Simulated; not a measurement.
**WS: a scan of the volume**

Aim, for WS: follow energy and moments against volume.

Method: DFT PBE+U, scalar-relativistic, plane waves, PAW.

4 further runs of the same task are left out: 4 that didn't finish. Runs told in other sessions of the task aren't counted.

## (1) The system as given

It takes space group F-43m (No. 216, cubic). Conventional cell: a = 5.949 Å, b = 5.949 Å, c = 5.949 Å, α = 90.00°, β = 90.00°, γ = 90.00°. Around W (site symmetry -43m) lie 4 S at 2.58 Å. S (site symmetry -43m) is surrounded by 4 W at 2.58 Å.

As a file:

```
CELL_PARAMETERS angstrom
0.00000 2.97474 2.97474
2.97474 0.00000 2.97474
2.97474 2.97474 0.00000
ATOMIC_POSITIONS crystal
W 0.00000 0.00000 0.00000
S 0.25000 0.25000 0.25000
```

This cell was relaxed beforehand with the same method: volume 26.32 Å³/atom, gap on the mesh none (metal), site moments up to 2.7 μB.

The structure is invented: a known structure type filled with these elements, not a reported compound.

## (2) V/V0 = 0.8, start: antiparallel moments

Input file input.yaml:

```yaml
crystal:
  lattice:
    - [0.0, 2.7615016986, 2.7615016986]
    - [5.5230033971, 2.7615016986, 2.7615016986]
    - [5.5230033971, 5.5230033971, 0.0]
  atoms:
    - { symbol: W, position: [1.0, 0.0, 0.0], spin: 1.0 }
    - { symbol: S, position: [0.25, 0.25, 0.0] }
    - { symbol: W, position: [1.0, 0.0, 0.5], spin: -1.0 }
    - { symbol: S, position: [0.25, 0.25, 0.5] }
basis:
  ecutwfc: 420
kpoints:
  mp_grid: { grid: [12, 12, 6] }
hamiltonian:
  xc: pbe
  hubbard: { sites: [{ species: W, l: d, u_eff: 6.2 }] }
scf:
  occupations: { method: gaussian, width: 0.1 }
output:
  forces: true
  stress: true
  eigenvalues: true
  populations: true
magnetization:
  spin_polarized: true
```

On the command line:

```sh
$ dft run input.yaml --threads 1 --pin off --max-ram 2560MiB --backend cpu --events-out ev --progress --plain --runs-dir out
```

The log of the run:

```text
Warning: RAYON_NUM_THREADS=1 ignored (pool sized by the plan → 1); use --threads N
W: projections on atomic orbitals take those of the free atom [Kr 4d10 4f14] 5s2 5p6 5d4 6s2, of charge +0.00 (hamiltonian.pseudopotentials.projection_atoms); the dataset's partial waves leave at most 6.5e-5 of an orbital's norm unspanned inside its sphere
S: projections on atomic orbitals take those of the free atom [Ne] 3s2 3p4, of charge +0.00 (hamiltonian.pseudopotentials.projection_atoms); the dataset's partial waves leave at most 1.6e-7 of an orbital's norm unspanned inside its sphere
Engine: dft, aarch64-unknown-linux-gnu
Pseudopotentials: kind: paw
Pseudopotential: W, paw, valence charge 14, recommended cutoff 420 eV (normal), W.paw
Pseudopotential: S, paw, valence charge 6, recommended cutoff 420 eV (normal), S.paw
Functional definition: PBE
  parameter kappa = 0.804
  parameter beta = 0.06672455060314922
  exchange = pbe_x(kappa = kappa, mu = beta*pi^2/3)
  correlation = pbe_c(beta = beta)
Crystal: 4 atoms, lattice volume = 84.236 Å³
Basis set: ecut = 420 eV, 1675 PW (Γ), exchange–correlation on 54×96×108 points (8 copies of the dense FFT grid, shifted against one another)
Bands: 26, of which v1, the nominal top of the filled ones, is band 20 counted from 1 (19 counted from 0)
Symmetry: 8 space group operations
Space group: P-4m2 (ITA 115), of the structure as read, at distance tolerance 4.4e-5 Å
Magnetic group: BNS 115.290 (UNI 950), of the structure as read, at distance tolerance 4.4e-5 Å
k-points: 100 of 864 (time reversal used)
Non-local potential: W, projectors of the file, l = 0: 3, l = 1: 2, l = 2: 2, l = 3: 1
Non-local potential: S, projectors of the file, l = 0: 2, l = 1: 2, l = 2: 2
PAW form: soft (Blöchl's): semilocal exchange-correlation on the pseudo side does not see the compensation charge
PAW one-centre angular grid: W, 590 points (default); XC on 64 Gauss nodes
PAW one-centre angular grid: S, 110 points (default); XC on 64 Gauss nodes
Initial density: superposition of atomic densities (chi_scale 0.1, normalization cell)
Starting moments: Σ|m| = 2 μB on 2 of 4 sites
Starting magnetic order: antiferromagnet; a translation exchanges its spin sublattices: spin-degenerate at every k-point
Initial wavefunctions: pseudopotential atomic-orbital guess
Functional: x = pbe(κ = 0.804, μ = 0.2195149727645171), c = pbe(β = 0.06672455060314922)
SCF iter   1: F=—  HF=-22556.590513 eV  |F-HF|=—  |Δ(HF+E_count)|=         —  Δρ=3.03e-2 (↑3.03e-2 ↓3.03e-2)  dr2=1.68e0  dr2_m=3.53e-1  M=0.000 μB ∫|m|=3.598 μB  β_m=1.00  ethr=3.10e-3  ⟨swp⟩=5.2  Hψ=12034  notcnv=0
preconditioner: auto → Kerker (q_TF=auto, 2.410 Å⁻¹)  [metal: Δε(μ)=0.006 eV  Ē_g=7.830 eV  σ=0.100 eV  W_gap=0.04  n_scr=20 (ndim 8)  ℏωp=19.8 eV  f_vac=0.000  D(μ)=3.75/eV (n_scr^D=36)]
spin=Collinear: Kerker preconditioning applied to the charge; magnetization (m = ρ↑ − ρ↓) channel mixes plain (no charge-response kernel on spin).
SCF iter   2: F=—  HF=-22557.949646 eV  |F-HF|=—  |Δ(HF+E_count)|=    1.36e0  Δρ=1.98e-2 (↑1.98e-2 ↓1.98e-2)  dr2=7.21e-1  dr2_m=1.29e-1  M=0.000 μB ∫|m|=4.780 μB  β_m=1.00  ethr=3.10e-3  ⟨swp⟩=2.3  Hψ=4606  notcnv=0  defer=108
SCF iter   3: F=—  HF=-22558.849193 eV  |F-HF|=—  |Δ(HF+E_count)|=   9.00e-1  Δρ=1.06e-2 (↑1.06e-2 ↓1.06e-2)  dr2=1.66e-1  dr2_m=5.26e-2  M=0.000 μB ∫|m|=5.517 μB  β_m=1.00  ethr=1.80e-3  ⟨swp⟩=2.0  Hψ=4271  notcnv=0  defer=115
SCF iter   4: F=—  HF=-22559.515572 eV  |F-HF|=—  |Δ(HF+E_count)|=   6.66e-1  Δρ=5.82e-3 (↑5.82e-3 ↓5.82e-3)  dr2=4.44e-2  dr2_m=1.94e-2  M=0.000 μB ∫|m|=5.978 μB  β_m=1.00  ethr=4.15e-4  ⟨swp⟩=2.4  Hψ=4924  notcnv=0  defer=116
SCF iter   5: F=—  HF=-22559.961259 eV  |F-HF|=—  |Δ(HF+E_count)|=   4.46e-1  Δρ=3.92e-3 (↑3.92e-3 ↓3.92e-3)  dr2=1.64e-2  dr2_m=8.43e-3  M=0.000 μB ∫|m|=6.280 μB  β_m=1.00  ethr=1.11e-4  ⟨swp⟩=2.3  Hψ=4383  notcnv=0  defer=116
SCF iter   6: F=—  HF=-22560.249399 eV  |F-HF|=—  |Δ(HF+E_count)|=   2.88e-1  Δρ=2.71e-3 (↑2.71e-3 ↓2.71e-3)  dr2=6.55e-3  dr2_m=3.78e-3  M=0.000 μB ∫|m|=6.491 μB  β_m=0.30  ethr=4.10e-5  ⟨swp⟩=2.1  Hψ=5391  notcnv=0  defer=111
Mixer restart at iter 6: flushing history
spin-set hold released at iteration 6 (site moments contracting): the magnetisation degrees of freedom join the quasi-Newton model from the next iteration; the mixer history was flushed
SCF iter   7: F=—  HF=-22560.427590 eV  |F-HF|=—  |Δ(HF+E_count)|=   1.78e-1  Δρ=3.38e-3 (↑3.38e-3 ↓3.38e-3)  dr2=6.09e-3  dr2_m=7.25e-3  M=0.000 μB ∫|m|=6.624 μB  β_m=0.59  ethr=1.64e-5  ⟨swp⟩=2.0  Hψ=3577  notcnv=0  defer=111
SCF iter   8: F=—  HF=-22560.731486 eV  |F-HF|=—  |Δ(HF+E_count)|=   3.04e-1  Δρ=2.65e-3 (↑2.65e-3 ↓2.65e-3)  dr2=6.01e-3  dr2_m=4.39e-3  M=0.000 μB ∫|m|=7.062 μB  β_m=0.82  ethr=1.52e-5  ⟨swp⟩=2.9  Hψ=6097  notcnv=0  defer=113
SCF iter   9: F=—  HF=-22560.749103 eV  |F-HF|=—  |Δ(HF+E_count)|=   1.76e-2  Δρ=6.31e-4 (↑6.31e-4 ↓6.31e-4)  dr2=6.51e-4  dr2_m=2.09e-4  M=0.000 μB ∫|m|=7.179 μB  β_m=0.91  ethr=1.50e-5  ⟨swp⟩=2.1  Hψ=5000  notcnv=0  defer=108
SCF iter  10: F=—  HF=-22560.750487 eV  |F-HF|=—  |Δ(HF+E_count)|=   1.38e-3  Δρ=1.20e-4 (↑1.20e-4 ↓1.20e-4)  dr2=4.90e-5  dr2_m=1.97e-6  M=0.000 μB ∫|m|=7.221 μB  β_m=0.96  ethr=1.63e-6  ⟨swp⟩=3.2  Hψ=5157  notcnv=0  defer=108
SCF iter  11: F=—  HF=-22560.750551 eV  |F-HF|=—  |Δ(HF+E_count)|=   6.34e-5  Δρ=4.03e-5 (↑4.03e-5 ↓4.03e-5)  dr2=7.82e-6  dr2_m=7.48e-8  M=0.000 μB ∫|m|=7.220 μB  β_m=0.98  ethr=1.23e-7  ⟨swp⟩=2.0  Hψ=3574  notcnv=0  defer=108
SCF iter  12: F=—  HF=-22560.750559 eV  |F-HF|=—  |Δ(HF+E_count)|=   8.14e-6  Δρ=9.31e-6 (↑9.31e-6 ↓9.31e-6)  dr2=1.82e-7  dr2_m=3.58e-8  M=0.000 μB ∫|m|=7.220 μB  β_m=0.99  ethr=1.95e-8  ⟨swp⟩=2.0  Hψ=3656  notcnv=0  defer=108
SCF iter  13: F=-22560.750559 eV  HF=-22560.750559 eV  |F-HF|=1.69e-8  |Δ(HF+E_count)|=   4.34e-7  Δρ=2.26e-6 (↑2.26e-6 ↓2.26e-6)  dr2=1.84e-8  dr2_m=3.66e-10  M=0.000 μB ∫|m|=7.220 μB  ethr=2.50e-10  ⟨swp⟩=11.0  Hψ=11684  notcnv=0
SCF 1 converged in 13 iterations: F = -22560.750559 eV  dr2 = 1.84e-8
Symmetry: 4 space group operations
k-points: 154 of 864 (time reversal used)
Initial density: read from a saved state, or passed on in memory by an earlier SCF of this step, an earlier step, the calling program or the single point that the run made first
Starting moments: Σ|m| = 2 μB on 2 of 4 sites; this step starts from the density that it was given
Initial wavefunctions: those read from a saved state, or passed on in memory by an earlier step or the calling program
the translation (0, 0, 0.5) carries every atom to within crystal.symmetry.tolerance of an atom of its element with the starting moment reversed, but both spin channels are solved: the run starts from a saved state that isn't shown to keep it, or this solve from the single point that its walk made first
iter 1 solved again at ethr=4.60e-11 eV; its pass at ethr=2.50e-6 eV (dr2=1.84e-8 eV) is discarded
SCF iter   1: F=—  HF=-22560.750559 eV  |F-HF|=—  |Δ(HF+E_count)|=         —  Δρ=2.26e-6 (↑2.26e-6 ↓2.26e-6)  dr2=1.84e-8  dr2_m=3.65e-10  M=0.000 μB ∫|m|=7.220 μB  ethr=4.60e-11  ⟨swp⟩=1.0  Hψ=42741  notcnv=0
preconditioner: auto → Kerker (q_TF=auto, 2.410 Å⁻¹)  [metal: Δε(μ)=0.029 eV  Ē_g=9.076 eV  σ=0.100 eV  W_gap=0.16  n_scr=20 (ndim 8)  ℏωp=19.8 eV  f_vac=0.004  D(μ)=2.13/eV (n_scr^D=14)]
spin=Collinear: Kerker preconditioning applied to the charge; magnetization (m = ρ↑ − ρ↓) channel mixes plain (no charge-response kernel on spin).
SCF iter   2: F=—  HF=-22560.750559 eV  |F-HF|=—  |Δ(HF+E_count)|=   1.41e-7  Δρ=1.86e-5 (↑1.86e-5 ↓1.51e-5)  dr2=1.29e-6  dr2_m=4.14e-8  M=0.000 μB ∫|m|=7.220 μB  ethr=2.50e-6  ⟨swp⟩=1.0  Hψ=32043  notcnv=0
SCF iter   3: F=-22560.750559 eV  HF=-22560.750559 eV  |F-HF|=5.36e-9  |Δ(HF+E_count)|=   1.36e-7  Δρ=1.41e-6 (↑1.04e-6 ↓1.41e-6)  dr2=8.59e-9  dr2_m=2.44e-10  M=0.000 μB ∫|m|=7.220 μB  ethr=2.50e-10  ⟨swp⟩=1.1  Hψ=17266  notcnv=0
SCF converged after 13 iterations
Magnetization: 0.0000 μB (20.0000 up, 20.0000 down)
Absolute magnetization: 7.2170 μB (∫|ρ↑−ρ↓|, with the PAW one-centre terms)
Spin contamination: 3.4797 ħ² per cell (⟨S²⟩ above its minimum at these occupations)
Per-site moments (μB) at R_I (Å): [(2.068327765247361, 0.9865063822154518), (-1.5206610448489043e-17, 0.9865063822154518), (-2.068327765247361, 0.9865063822154518), (-5.882413531598581e-17, 0.9865063822154518)]
Free energy (F): -22560.750559 eV
Harris-Foulkes:  -22560.750559 eV  (|F-HF|=1.69e-8)
Internal energy: -22560.739914 eV  (E = F + TS)
E sigma→0 (E₀):  -22560.745236 eV
Entropy (-TS):   -0.010646 eV (-2.661 meV/atom)
Fermi energy:    11.766012 eV
--- Per-component energies (eV) ---
  E_band       = -431.665201
  E_kinetic    = 1128.695459
  E_local      = -2466.060031  (includes V_loc(G=0)·N_el)
  E_nonlocal   = 64.797666
  E_hartree    = 887.207879
  E_xc         = -728.729988
  E_vxc        = -653.387139  (∫ρ·V_xc dr)
  E_hubbard    = 7.504263  (on-site DFT+U / exact-exchange correction)
  E_vhub       = -15.155011  (the Hubbard potential's part of the band-sum identity)
  E_paw        = -18329.636613  (= ΣΔE_a)
  E_vpaw       = -264.972174  (= ΣTr[D̂ρ^β])
  E_aug_tail   = -0.000130  (compensation charges beyond the density's cutoff)
  E_ewald      = -3124.518421
  E_smearing   = -0.010646  (= −TS)
  E_closure    = -0.000000  (closes the sum)
  Σ components = -22560.750559   (vs F -22560.750559, Δ=0.00e0)
--- Forces (eV/Å), atoms counted from 1 ---
  atom   1  W      0.00000000     0.00000000     0.00000000
  atom   2  S     -0.00000000     0.00000000     0.00000000
  atom   3  W      0.00000000     0.00000000     0.00000000
  atom   4  S      0.00000000     0.00000000     0.00000000
  max |Σ_I F_I| component: 2.54e-16 eV/Å
--- Stress (GPa, compression-positive) ---
       13.263958       0.000000       0.000000
        0.000000      13.744306       0.000000
        0.000000       0.000000      13.744306
  P = ⅓ Tr σ = 13.5842 GPa (135.842 kbar)
--- Band table (eV; the first three rows and the last of 200) ---
  k-point 0 ↑: bands = ["-62.7582", "-61.4800", "-27.4199", "-27.2772", "-27.2772", "-25.7345", "-25.5109", "-25.5109", "-3.4874", "-2.4811", "4.1854", "5.3619", "5.7355", "5.7355", "7.3066", "7.3066", "7.8243", "8.2625", "9.7901", "12.0112", "12.4943", "12.4943", "14.2751", "15.8012", "16.0536", "16.8916"]
  k-point 1 ↑: bands = ["-62.7581", "-61.4799", "-27.4186", "-27.2846", "-27.2768", "-25.7338", "-25.5184", "-25.5105", "-3.3519", "-2.4775", "4.4121", "5.3958", "5.6597", "5.7879", "6.7702", "6.7728", "8.3190", "8.4046", "9.7850", "12.3019", "12.3044", "12.8023", "14.5167", "15.7775", "15.8954", "16.6709"]
  k-point 2 ↑: bands = ["-62.7586", "-61.4791", "-27.4160", "-27.2984", "-27.2759", "-25.7323", "-25.5341", "-25.5097", "-3.0268", "-2.5189", "4.7207", "5.3834", "5.8390", "5.8975", "6.1310", "6.2270", "8.3364", "8.7875", "10.0684", "11.7306", "11.9098", "14.0209", "14.8545", "15.4757", "16.0180", "16.0857"]
  k-point 99 ↓: bands = ["-62.7571", "-61.4795", "-27.4124", "-27.3040", "-27.3040", "-25.7268", "-25.5392", "-25.5392", "-2.3813", "-2.3813", "3.9109", "4.4694", "6.4241", "7.0625", "7.0625", "7.4038", "8.4964", "9.0412", "9.2216", "9.2216", "10.2093", "13.9456", "13.9456", "14.2395", "15.2420", "15.7301"]
Occupation matrices written to <dir>
--- Löwdin populations: 4 sites ---
  site symbol       q [e]    m [muB]
     0      W     13.4375     3.5144
     1      S      6.3171    -0.0000
     2      W     13.4375    -3.5144
     3      S      6.3171    -0.0000
  spilling = 0.012269 (of n_electrons = 40.000000)
```

Run time: 2.8 min. Hardware: 1 thread of Arm Neoverse V2, shared host; peak memory 1.7 GiB.

Result: -5640.1863 eV/atom at zero smearing, pressure 13.58 GPa and no gap on the mesh. Site moments in spheres: W +2.07, W -2.07 μB; cell moment 0.00 μB. The log warns that the count of filled bands differs between k-points.

(Continued in part 2 of 4.)
